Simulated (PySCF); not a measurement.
# CH₉BN₂Si: core binding energies at several levels of theory, part 3 of 4

PySCF 2.14.0. Atoms count from 0. Earlier steps stand in the parts before.

### Step 7. Core-electron binding energies: HF, X2C

Job settings and geometry (Å):

```
{"job": {"kind": "xps", "xc": "HF"}, "charge": 0, "multiplicity": 1}
B      1.806228    -1.596807    -0.544116
N      0.651889    -0.835071    -0.756847
Si     0.022607     0.481985     0.232994
C     -1.532288    -0.004450     1.150503
N     -0.409985     1.756047    -0.855079
H      2.514653    -1.348566     0.406851
H      2.087506    -2.492710    -1.310819
H      0.089624    -1.066834    -1.572592
H      1.117797     0.779799     1.205590
H     -2.328725    -0.298425     0.449252
H     -1.908862     0.827751     1.766805
H     -1.331392    -0.853575     1.821420
H     -1.102169     2.438933    -0.568515
H      0.302811     2.191682    -1.430415
```

Level: delta-SCF UKS HF, pcX-2 on the ionised atom, pcseg-1 elsewhere, spin-free X2C.

The log of the run:

```text
ground state, core basis on atom 0 (B), 150 functions
  cycle   1  E = -466.24578940  |g| = 3.86e-01
  cycle   2  E = -466.29742930  |g| = 1.12e-01
  cycle   3  E = -466.30147596  |g| = 5.58e-02
  cycle   4  E = -466.30226695  |g| = 6.42e-03
  cycle   5  E = -466.30228400  |g| = 1.45e-03
  cycle   6  E = -466.30228500  |g| = 5.93e-04
  cycle   7  E = -466.30228514  |g| = 1.57e-04
  E(ground) = -466.30228514 Eh
hole in B 1s of atom 0
  cycle   1  E = -458.71383850  |g| = 1.14e+00
  cycle   2  E = -459.01079577  |g| = 4.81e-01
  cycle   3  E = -459.10167764  |g| = 1.45e-01
  cycle   4  E = -459.11084562  |g| = 4.23e-02
  cycle   5  E = -459.11201945  |g| = 1.69e-02
  cycle   6  E = -459.11279220  |g| = 1.45e-02
  cycle   7  E = -459.11378140  |g| = 1.33e-02
  cycle   8  E = -459.11471088  |g| = 1.29e-02
  cycle   9  E = -459.11590189  |g| = 1.25e-02
  cycle  10  E = -459.11909816  |g| = 1.00e-02
  cycle  11  E = -459.11879956  |g| = 6.89e-03
  cycle  12  E = -459.11926982  |g| = 6.41e-03
  cycle  13  E = -459.11920041  |g| = 4.88e-03
  cycle  14  E = -459.11943403  |g| = 5.02e-04
  cycle  15  E = -459.11943507  |g| = 2.19e-04
  E(ion) = -459.11943507 Eh   <S^2> = 1.1411   hole on atom = 1.000   binding energy = 195.455 eV
ground state, core basis on atom 1 (N), 150 functions
  cycle   1  E = -466.32222023  |g| = 3.11e-02
  cycle   2  E = -466.32231278  |g| = 5.54e-03
  cycle   3  E = -466.32231829  |g| = 3.27e-03
  cycle   4  E = -466.32232039  |g| = 3.33e-04
  E(ground) = -466.32232039 Eh
hole in N 1s of atom 1
  cycle   1  E = -450.77572763  |g| = 1.85e+00
  cycle   2  E = -451.19731164  |g| = 1.03e+00
  cycle   3  E = -451.47523428  |g| = 1.06e-01
  cycle   4  E = -451.47926375  |g| = 2.16e-02
  cycle   5  E = -451.47976070  |g| = 1.24e-02
  cycle   6  E = -451.47995717  |g| = 5.56e-03
  cycle   7  E = -451.48000253  |g| = 1.83e-03
  cycle   8  E = -451.48000764  |g| = 6.27e-04
  cycle   9  E = -451.48000814  |g| = 2.23e-04
  E(ion) = -451.48000814 Eh   <S^2> = 0.7758   hole on atom = 1.000   binding energy = 403.880 eV
ground state, core basis on atom 2 (Si), 161 functions
  cycle   1  E = -466.38666511  |g| = 7.78e-02
  cycle   2  E = -466.38702332  |g| = 1.41e-02
  cycle   3  E = -466.38705418  |g| = 6.92e-03
  cycle   4  E = -466.38706457  |g| = 1.03e-03
  cycle   5  E = -466.38706502  |g| = 3.08e-04
  E(ground) = -466.38706502 Eh
hole in Si 1s of atom 2
  cycle   1  E = -397.43854382  |g| = 4.32e+00
  cycle   2  E = -398.36398241  |g| = 1.01e+00
  cycle   3  E = -398.47517640  |g| = 1.13e-01
  cycle   4  E = -398.47978692  |g| = 3.13e-02
  cycle   5  E = -398.48028391  |g| = 7.47e-03
  cycle   6  E = -398.48033458  |g| = 3.25e-03
  cycle   7  E = -398.48034871  |g| = 1.38e-03
  cycle   8  E = -398.48035285  |g| = 5.75e-04
  cycle   9  E = -398.48035361  |g| = 2.57e-04
  E(ion) = -398.48035361 Eh   <S^2> = 0.7539   hole on atom = 1.000   binding energy = 1847.836 eV
hole in Si 2p of atom 2
  cycle   1  E = -462.15360442  |g| = 1.21e+00
  cycle   2  E = -462.42662522  |g| = 4.20e-01
  cycle   3  E = -462.46765879  |g| = 4.40e-02
  cycle   4  E = -462.46865557  |g| = 1.60e-02
  cycle   5  E = -462.46885562  |g| = 6.39e-03
  cycle   6  E = -462.46890608  |g| = 3.28e-03
  cycle   7  E = -462.46892444  |g| = 1.43e-03
  cycle   8  E = -462.46892920  |g| = 5.24e-04
  cycle   9  E = -462.46892980  |g| = 2.09e-04
  E(ion) = -462.46892980 Eh   <S^2> = 0.7571   hole on atom = 1.002   binding energy = 106.618 eV
  2p3/2 = 106.413 eV   2p1/2 = 107.008 eV
ground state, core basis on atom 3 (C), 150 functions
  cycle   1  E = -466.30797884  |g| = 2.58e-02
  cycle   2  E = -466.30806649  |g| = 3.87e-03
  cycle   3  E = -466.30807178  |g| = 1.61e-03
  cycle   4  E = -466.30807255  |g| = 4.28e-04
  E(ground) = -466.30807255 Eh
hole in C 1s of atom 3
  cycle   1  E = -455.09690689  |g| = 1.49e+00
  cycle   2  E = -455.46562462  |g| = 7.44e-01
  cycle   3  E = -455.64671859  |g| = 9.60e-02
  cycle   4  E = -455.65055034  |g| = 2.06e-02
  cycle   5  E = -455.65104320  |g| = 1.39e-02
  cycle   6  E = -455.65136443  |g| = 7.04e-03
  cycle   7  E = -455.65148380  |g| = 1.83e-03
  cycle   8  E = -455.65149091  |g| = 5.93e-04
  cycle   9  E = -455.65149127  |g| = 2.42e-04
  E(ion) = -455.65149127 Eh   <S^2> = 0.7830   hole on atom = 1.000   binding energy = 289.980 eV
ground state, core basis on atom 4 (N), 150 functions
  cycle   1  E = -466.32213187  |g| = 3.23e-02
  cycle   2  E = -466.32223327  |g| = 5.37e-03
  cycle   3  E = -466.32223915  |g| = 2.47e-03
  cycle   4  E = -466.32224057  |g| = 3.44e-04
  E(ground) = -466.32224057 Eh
hole in N 1s of atom 4
  cycle   1  E = -450.77687880  |g| = 1.84e+00
  cycle   2  E = -451.20905232  |g| = 9.85e-01
  cycle   3  E = -451.46167697  |g| = 1.03e-01
  cycle   4  E = -451.46529979  |g| = 2.10e-02
  cycle   5  E = -451.46576622  |g| = 1.24e-02
  cycle   6  E = -451.46595993  |g| = 5.72e-03
  cycle   7  E = -451.46600870  |g| = 1.77e-03
  cycle   8  E = -451.46601340  |g| = 6.28e-04
  cycle   9  E = -451.46601383  |g| = 2.05e-04
  E(ion) = -451.46601383 Eh   <S^2> = 0.7750   hole on atom = 1.000   binding energy = 404.259 eV
```

It took 15 s on 1 thread of Intel Xeon 6975P-C, shared host; peak memory 0.52 GiB.

Binding energies by hole, beside the orbital energy of the ground state; the difference holds orbital relaxation and, for a density functional, its self-interaction error:

```
       hole  stands for                  environment  ΔSCF (eV; 2p as the shell's mean)  −ε (eV)   ⟨S²⟩
  B1s on B0          B0       boron bonded to N, 2 H                  195.46 (doubtful)    206.5  1.141
  N1s on N1          N1  nitrogen bonded to B, Si, H                             403.88    423.0  0.776
Si1s on Si2         Si2  silicon bonded to C, 2 N, H                            1847.84   1876.2  0.754
Si2p on Si2         Si2  silicon bonded to C, 2 N, H                             106.61    115.2  0.757
  C1s on C3          C3   methyl carbon bonded to Si                             289.98    305.1  0.783
  N1s on N4          N4   nitrogen bonded to Si, 2 H                             404.26    423.0  0.775
```

Doubtful: the ion did not converge, its hole moved, or its ⟨S²⟩ is well above 0.75.

With the spin-orbit splitting: Si2 2p3/2 106.41, 2p1/2 107.01 eV. The table gives each 2p level as the mean over the whole 2p shell (two parts 2p3/2, one part 2p1/2), which differs a little from the single hole in the log.

### Step 8. Core-electron binding energies: SCAN, X2C

Settings changed since step 7:

```diff
@@ -1,2 +1,2 @@
-{"job": {"kind": "xps", "xc": "HF"}, "charge": 0, "multiplicity": 1}
+{"job": {"kind": "xps", "basis": "pcX-1"}, "charge": 0, "multiplicity": 1}
 B      1.806228    -1.596807    -0.544116
```

Method: delta-SCF UKS SCAN, pcX-1 on the ionised atom, pcseg-1 elsewhere, spin-free X2C.

The log of the run:

```text
ground state, core basis on atom 0 (B), 129 functions
  cycle   1  E = -467.83752368  |g| = 6.85e-01
  cycle   2  E = -467.71262331  |g| = 9.77e-01
  cycle   3  E = -467.94452045  |g| = 1.35e-01
  cycle   4  E = -467.94947096  |g| = 3.41e-02
  cycle   5  E = -467.94972562  |g| = 1.43e-02
  cycle   6  E = -467.94976926  |g| = 4.93e-03
  cycle   7  E = -467.94977558  |g| = 1.63e-03
  cycle   8  E = -467.94977708  |g| = 5.41e-04
  cycle   9  E = -467.94977679  |g| = 7.59e-05
  E(ground) = -467.99294974 Eh
hole in B 1s of atom 0
  cycle   1  E = -460.36421081  |g| = 1.16e+00
  cycle   2  E = -458.33483494  |g| = 1.86e+00
  cycle   3  E = -460.44338060  |g| = 7.96e-01
  cycle   4  E = -460.72549775  |g| = 2.50e-01
  cycle   5  E = -460.74092689  |g| = 2.35e-01
  cycle   6  E = -460.76674038  |g| = 7.33e-02
  cycle   7  E = -460.76944303  |g| = 2.02e-02
  cycle   8  E = -460.76981982  |g| = 1.28e-02
  cycle   9  E = -460.77006890  |g| = 8.64e-03
  cycle  10  E = -460.77025094  |g| = 6.82e-03
  cycle  11  E = -460.77037896  |g| = 3.49e-03
  cycle  12  E = -460.77041242  |g| = 1.79e-03
  cycle  13  E = -460.77042142  |g| = 6.63e-04
  cycle  14  E = -460.77042156  |g| = 2.67e-04
  E(ion) = -460.81365564 Eh   <S^2> = 0.8957   hole on atom = 1.000   binding energy = 195.359 eV
ground state, core basis on atom 1 (N), 129 functions
  cycle   1  E = -467.95092929  |g| = 3.53e-02
  cycle   2  E = -467.95038808  |g| = 5.88e-02
  cycle   3  E = -467.95112739  |g| = 5.12e-03
  cycle   4  E = -467.95113087  |g| = 1.38e-03
  cycle   5  E = -467.95113201  |g| = 2.82e-04
  E(ground) = -467.99095219 Eh
hole in N 1s of atom 1
  cycle   1  E = -452.38014992  |g| = 1.86e+00
  cycle   2  E = -451.68668813  |g| = 2.07e+00
  cycle   3  E = -453.01935788  |g| = 4.25e-01
  cycle   4  E = -453.06364768  |g| = 2.18e-01
  cycle   5  E = -453.08438891  |g| = 6.34e-02
  cycle   6  E = -453.08613204  |g| = 1.29e-02
  cycle   7  E = -453.08621287  |g| = 5.05e-03
  cycle   8  E = -453.08622646  |g| = 1.47e-03
  cycle   9  E = -453.08622837  |g| = 5.79e-04
  cycle  10  E = -453.08622850  |g| = 1.08e-04
  E(ion) = -453.12475440 Eh   <S^2> = 0.7652   hole on atom = 1.000   binding energy = 404.530 eV
ground state, core basis on atom 2 (Si), 141 functions
  cycle   1  E = -468.04996053  |g| = 1.85e-01
  cycle   2  E = -468.04940635  |g| = 6.88e-02
  cycle   3  E = -468.04865429  |g| = 8.46e-02
  cycle   4  E = -468.05033679  |g| = 8.79e-03
  cycle   5  E = -468.05034604  |g| = 1.72e-03
  cycle   6  E = -468.05034816  |g| = 2.33e-04
  E(ground) = -468.05002748 Eh
hole in Si 1s of atom 2
  cycle   1  E = -399.11364037  |g| = 4.35e+00
  cycle   2  E = -399.22519067  |g| = 2.12e+00
  cycle   3  E = -399.81626349  |g| = 7.71e-01
  cycle   4  E = -400.13096772  |g| = 2.53e-01
  cycle   5  E = -400.15705036  |g| = 1.18e-01
  cycle   6  E = -400.16321527  |g| = 3.06e-02
  cycle   7  E = -400.16359095  |g| = 1.06e-02
  cycle   8  E = -400.16363987  |g| = 4.96e-03
  cycle   9  E = -400.16365057  |g| = 1.38e-03
  cycle  10  E = -400.16365156  |g| = 2.07e-04
  E(ion) = -400.17194358 Eh   <S^2> = 0.7520   hole on atom = 1.000   binding energy = 1847.057 eV
hole in Si 2p of atom 2
  cycle   1  E = -463.77385621  |g| = 1.24e+00
  cycle   2  E = -463.64215001  |g| = 1.11e+00
  cycle   3  E = -464.05100798  |g| = 2.72e-01
  cycle   4  E = -464.08985638  |g| = 8.84e-02
  cycle   5  E = -464.09229902  |g| = 4.93e-02
  cycle   6  E = -464.09348943  |g| = 7.30e-03
  cycle   7  E = -464.09351253  |g| = 3.54e-03
  cycle   8  E = -464.09351852  |g| = 1.54e-03
  cycle   9  E = -464.09352053  |g| = 2.76e-04
  E(ion) = -464.10448562 Eh   <S^2> = 0.7518   hole on atom = 1.003   binding energy = 107.364 eV
  2p3/2 = 107.181 eV   2p1/2 = 107.803 eV
ground state, core basis on atom 3 (C), 129 functions
  cycle   1  E = -467.94900259  |g| = 4.40e-02
  cycle   2  E = -467.94883010  |g| = 4.87e-02
  cycle   3  E = -467.94943954  |g| = 7.52e-03
  cycle   4  E = -467.94945119  |g| = 4.31e-03
  cycle   5  E = -467.94945382  |g| = 1.15e-03
  cycle   6  E = -467.94945270  |g| = 1.80e-04
  E(ground) = -467.99140811 Eh
hole in C 1s of atom 3
  cycle   1  E = -456.72326526  |g| = 1.50e+00
  cycle   2  E = -456.21354640  |g| = 1.68e+00
  cycle   3  E = -457.24580886  |g| = 3.14e-01
  cycle   4  E = -457.27792426  |g| = 1.28e-01
  cycle   5  E = -457.28459008  |g| = 4.83e-02
  cycle   6  E = -457.28561812  |g| = 1.00e-02
  cycle   7  E = -457.28566880  |g| = 4.17e-03
  cycle   8  E = -457.28567604  |g| = 2.19e-03
  cycle   9  E = -457.28567921  |g| = 7.18e-04
  cycle  10  E = -457.28567956  |g| = 2.33e-04
  E(ion) = -457.32691216 Eh   <S^2> = 0.7665   hole on atom = 1.000   binding energy = 290.196 eV
ground state, core basis on atom 4 (N), 129 functions
  cycle   1  E = -467.94997520  |g| = 4.79e-02
  cycle   2  E = -467.94928747  |g| = 7.04e-02
  cycle   3  E = -467.95045746  |g| = 5.91e-03
  cycle   4  E = -467.95045975  |g| = 4.57e-03
  cycle   5  E = -467.95046434  |g| = 3.62e-04
  E(ground) = -467.99016349 Eh
hole in N 1s of atom 4
  cycle   1  E = -452.38834856  |g| = 1.85e+00
  cycle   2  E = -451.25092583  |g| = 2.13e+00
  cycle   3  E = -452.95448838  |g| = 4.97e-01
  cycle   4  E = -453.06294102  |g| = 1.64e-01
  cycle   5  E = -453.07773828  |g| = 5.73e-02
  cycle   6  E = -453.07914234  |g| = 2.30e-02
  cycle   7  E = -453.07937550  |g| = 7.93e-03
  cycle   8  E = -453.07941093  |g| = 2.18e-03
  cycle   9  E = -453.07941570  |g| = 9.25e-04
  cycle  10  E = -453.07941535  |g| = 3.45e-04
  E(ion) = -453.11854870 Eh   <S^2> = 0.7638   hole on atom = 1.000   binding energy = 404.677 eV
```

Wall time 23 s (1 thread of Intel Xeon 6975P-C, shared host); peak memory 0.39 GiB.

The holes in one table. −ε is the ground-state orbital energy:

```
       hole  stands for                  environment  ΔSCF (eV; 2p as the shell's mean)  −ε (eV)   ⟨S²⟩
  B1s on B0          B0       boron bonded to N, 2 H                  195.36 (doubtful)    179.5  0.896
  N1s on N1          N1  nitrogen bonded to B, Si, H                             404.53    385.5  0.765
Si1s on Si2         Si2  silicon bonded to C, 2 N, H                            1847.06   1793.7  0.752
Si2p on Si2         Si2  silicon bonded to C, 2 N, H                             107.39     96.5  0.752
  C1s on C3          C3   methyl carbon bonded to Si                             290.20    273.1  0.766
  N1s on N4          N4   nitrogen bonded to Si, 2 H                             404.68    385.3  0.764
```

Doubtful: the ion did not converge, its hole moved, or its ⟨S²⟩ is well above 0.75.

With the spin-orbit splitting: Si2 2p3/2 107.18, 2p1/2 107.80 eV. The table gives each 2p level as the mean over the whole 2p shell (two parts 2p3/2, one part 2p1/2), which differs a little from the single hole in the log.

(Part 3 of 4 ends here.)
